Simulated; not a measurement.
# ZrBrN: the cost of one run

Computed with an electronic-structure code (DFT PBE, scalar-relativistic, plane waves, PAW, unless a step's input says otherwise).

## Step 1: The system as given

It takes space group R-3m (No. 166, trigonal). Conventional cell: a = 3.654 Å, b = 3.654 Å, c = 30.452 Å, α = 90.00°, β = 90.00°, γ = 120.00°. Zr (site symmetry 3m) has 4 N at 2.15 to 2.16 Å and 3 Br at 2.89 Å in its first shell of neighbours. Br (site symmetry 3m) is surrounded by 3 Zr at 2.89 Å. N (site symmetry 3m) is surrounded by 4 Zr at 2.15 to 2.16 Å.

Structure file:

```cif
data_structure
_symmetry_space_group_name_H-M 'P 1'
_symmetry_Int_Tables_number 1
_cell_length_a 10.3677
_cell_length_b 10.3677
_cell_length_c 10.3677
_cell_angle_alpha 20.300
_cell_angle_beta 20.300
_cell_angle_gamma 20.300
_cell_volume 117.38
loop_
_atom_site_label
_atom_site_type_symbol
_atom_site_fract_x
_atom_site_fract_y
_atom_site_fract_z
_atom_site_occupancy
Zr1 Zr 0.87597 0.87597 0.87597 1
Zr2 Zr 0.12403 0.12403 0.12403 1
Br1 Br 0.60763 0.60763 0.60763 1
Br2 Br 0.39237 0.39237 0.39237 1
N1 N 0.80495 0.80495 0.80495 1
N2 N 0.19505 0.19505 0.19505 1
```

This is candidate A: structure listed in a database for this formula (R-3m, No. 166).

(A quick probe on a coarse mesh, which set the mesh and smearing, is not shown.)

## Step 3: Relaxing cell and atoms (candidate A)

The input, input.yaml:

```yaml
crystal:
  lattice:
    - [1.8270610019, 1.0548541612, 10.1508053798]
    - [-1.8270610019, 1.0548541612, 10.1508053798]
    - [0.0, -2.1097083225, 10.1508053798]
  atoms:
    - { symbol: Zr, position: [0.87597057, 0.87597057, 0.87597057] }
    - { symbol: Zr, position: [0.12402943, 0.12402943, 0.12402943] }
    - { symbol: Br, position: [0.60762986, 0.60762986, 0.60762986] }
    - { symbol: Br, position: [0.39237014, 0.39237014, 0.39237014] }
    - { symbol: "N", position: [0.80494645, 0.80494645, 0.80494645] }
    - { symbol: "N", position: [0.19505355, 0.19505355, 0.19505355] }
basis:
  ecutwfc: 420
kpoints:
  mp_grid: { grid: [12, 12, 12] }
hamiltonian:
  xc: pbe
scf:
  occupations: { method: gaussian, width: 0.02 }
output:
  forces: true
  stress: true
  eigenvalues: true
relax:
  adjacent_minimum: "off"
  f_tol: 0.01
  max_steps: 80
  cell: { stress_tol: 0.05 }
```

Launch:

```console
dft run input.yaml --threads 1 --pin off --max-ram 2560MiB --backend cpu --events-out ev --progress --plain --runs-dir out
```

What time and memory should one allow on 1 thread of Arm Neoverse V2, shared host?

About 9.5 min, with a peak of 0.8 GiB.
